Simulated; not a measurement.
**One shape, several levels: KOH (SMILES [OH][K])**

Wanted: a comparison of 6 runs (BLYP/STO-3G, HSE06/STO-3G, UB3LYP/STO-3G, r2SCAN0/STO-3G, revPBE/STO-3G, CCSDT/STO-3G) of KOH. 

The results are computed with an electronic-structure code.

62 further runs of the same task are left out: 10 that didn't finish, 52 set aside as unsound or not needed.

## (1) The molecule

KOH: 3 atoms, total charge 0, spin state singlet. As SMILES, `[OH][K]`. The H3–O1 distance was set to 1.432 Å, away from the relaxed value. At this shape a bond of the SMILES string is far longer than usual.

Bond lengths: O1–K2 2.210 Å. A long bond or contact: O1–H3 1.432 Å.

## (2) The energy at BLYP/STO-3G (run 1)

File molecule.yaml:

```yaml
crystal:
  periodic: [false, false, false]
  atoms:
    - symbol: O
      position_ang: [0.047692, -0.031798, 0.022496]
    - symbol: K
      position_ang: [1.976092, -0.394198, 1.038796]
    - symbol: H
      position_ang: [-1.201800, 0.204000, -0.635700]
basis:
  gaussian:
    orbitals: STO-3G
hamiltonian:
  xc: {name: BLYP}
accuracy: high
```

Started as:

```bash
dft run molecule.yaml --threads 1 --pin off --max-ram 2610MiB --events-out events.jsonl --progress --plain --runs-dir runs
```

Output:

```text
Warning: RAYON_NUM_THREADS=1 ignored (pool sized by the plan → 1); use --threads N
Functional definition: BLYP
  name "BLYP"
  parameter beta = 0.0042
  parameter a = 0.04918
  parameter b = 0.132
  parameter c = 0.2533
  parameter d = 0.349
  exchange = b88_x(beta = beta)
  correlation = lyp_c(a = a, b = b, c = c, d = d)
379 factors; integrals over basis functions are off by at most 1.7e-7 eV
mean field evaluation 1: about -18182.3054 eV, gradient 2.8e1 eV
mean field evaluation 2: about -18037.7032 eV, gradient 1.3e2 eV
mean field evaluation 4: about -18159.7238 eV, gradient 6.0e1 eV
mean field evaluation 8: about -18161.8658 eV, gradient 5.4e1 eV
mean field evaluation 16: about -18185.0637 eV, gradient 2.0e1 eV
mean field evaluation 32: about -18186.4390 eV, gradient 7.4e-5 eV
mean field evaluation 64: about -18186.4378 eV, gradient 6.5e-2 eV
mean field evaluation 96: about -18186.4383 eV, gradient 1.8e-1 eV
mean field evaluation 128: about -18186.4388 eV, gradient 4.9e-2 eV
mean field evaluation 160: about -18186.4387 eV, gradient 1.7e-1 eV
mean field -18186.43898275 eV, -668.3393054051 hartree, gradient 7.3e-8 eV, S^2 0.000000; 7 other end points of the search recorded, 0 dependent functions left out
reference -18186.43901940 eV, -668.3393067519 hartree; 14, 14 occupied and 5, 5 virtual orbitals, 379 factors
Total energy: -18186.43901940 eV, -668.3393067519 hartree
```

Wall time 23 s (1 thread of Arm Neoverse V1, shared host); peak memory 0.1 GiB.

## (3) The energy at HSE06/STO-3G (run 2)

File run.yaml:

```yaml
basis:
  gaussian: {orbitals: STO-3G}
crystal:
  periodic: [false, false, false]
  atoms:
    - {symbol: O, position_ang: [0.047692, -0.031798, 0.022496]}
    - {symbol: K, position_ang: [1.976092, -0.394198, 1.038796]}
    - {symbol: H, position_ang: [-1.201800, 0.204000, -0.635700]}
hamiltonian: {xc: {name: HSE06}}
accuracy: high
```

Started as:

```bash
dft run run.yaml --threads 1 --pin off --max-ram 2610MiB --events-out events.jsonl --progress --plain --runs-dir runs
```

Output:

```text
Warning: RAYON_NUM_THREADS=1 ignored (pool sized by the plan → 1); use --threads N
Functional definition: HSE06
  name "HSE06"
  parameter a = 0.25
  parameter omega = 0.11/bohr
  exchange = pbe_x - a*pbe_x_sr(omega) + a*exact_x_sr(omega)
  correlation = pbe_c
379 factors; integrals over basis functions are off by at most 1.7e-7 eV
61 factors; integrals over basis functions are off by at most 1.4e-9 eV
mean field evaluation 1: about -18176.3328 eV, gradient 3.1e1 eV
mean field evaluation 2: about -18043.5058 eV, gradient 1.3e2 eV
mean field evaluation 4: about -18180.8166 eV, gradient 4.6e0 eV
mean field evaluation 8: about -18180.9164 eV, gradient 7.9e-2 eV
mean field evaluation 16: about -18180.9164 eV, gradient 1.4e-5 eV
mean field evaluation 32: about -18172.3448 eV, gradient 7.5e-4 eV
mean field evaluation 64: about -18180.8401 eV, gradient 1.3e0 eV
mean field -18180.91639727 eV, -668.1363541319 hartree, gradient 8.8e-8 eV, S^2 0.000000; 6 other end points of the search recorded, 0 dependent functions left out
reference -18180.91639949 eV, -668.1363542134 hartree; 14, 14 occupied and 5, 5 virtual orbitals, 379 factors
Total energy: -18180.91639949 eV, -668.1363542134 hartree
```

Wall time 3.9 s (1 thread of Arm Neoverse V1, shared host); peak memory 0.1 GiB.

Runs 3 to 5 aren't shown in full; the table further down has their settings and results.

## (4) The energy at CCSDT/STO-3G (run 6)

File run.yaml:

```yaml
crystal:
  periodic: [false, false, false]
  atoms:
    - {symbol: O, position_ang: [0.047692, -0.031798, 0.022496]}
    - {symbol: K, position_ang: [1.976092, -0.394198, 1.038796]}
    - {symbol: H, position_ang: [-1.201800, 0.204000, -0.635700]}
basis:
  gaussian:
    orbitals: STO-3G
correlation:
  method: ccsdt
  frozen_orbitals: {H: 0, K: 5, O: 1}
accuracy: high
scf:
  omitted_lower_state_checks: [cluster_reference, increment]
```

Started as:

```bash
dft run run.yaml --threads 1 --pin off --max-ram 2610MiB --events-out events.jsonl --progress --plain --runs-dir runs
```

Output:

```text
Warning: RAYON_NUM_THREADS=1 ignored (pool sized by the plan → 1); use --threads N
[... 11 lines left out ...]
6 core orbitals not correlated: weight in the atoms' cores, before any rotation towards them, 1.000 or more for the frozen orbitals, at most 0.000 for the correlated occupied ones
[... 47 lines left out ...]
Total energy: -18160.84437018 eV, -667.3987207417 hartree
Checks for a lower state left out: cluster_reference, increment
```

Wall time 0.62 s (1 thread of Arm Neoverse V1, shared host).

## (5) Overview of the runs

| run | level | frozen core orbitals | energy (Eh) | wall time |
| --- | --- | --- | --- | --- |
| 1 | BLYP/STO-3G | – | -668.339307 | 23 s |
| 2 | HSE06/STO-3G | – | -668.136354 | 3.9 s |
| 3 | UB3LYP/STO-3G | – | -668.385776 | 56 s |
| 4 | r2SCAN0/STO-3G | – | -668.328444 | 4.2 s |
| 5 | revPBE/STO-3G | – | -668.279798 | 24 s |
| 6 | CCSDT/STO-3G | 6 | -667.398721 | 0.62 s |

## (6) Summary of results

```
                                          quantity          value
                               run 6: total energy  -667.39872 Eh
run 6: correlation energy (6 core orbitals frozen)     -101.1 mEh
                              run 6: T1 diagnostic          0.036
```

Totals of different functionals can't be ranked against each other. In run 6 the log says that unrestricted orbitals would lower the reference, so the values rest on an unstable closed-shell determinant (other closed-shell runs at this shape may share the fault). In runs 1, 2, 3, 4, 5, 6 the basis is minimal, so the values are rough. Spin contamination of the reference: run 3 ⟨S²⟩ = 0.44. All runs together took 1.9 min, the longest 56 s.
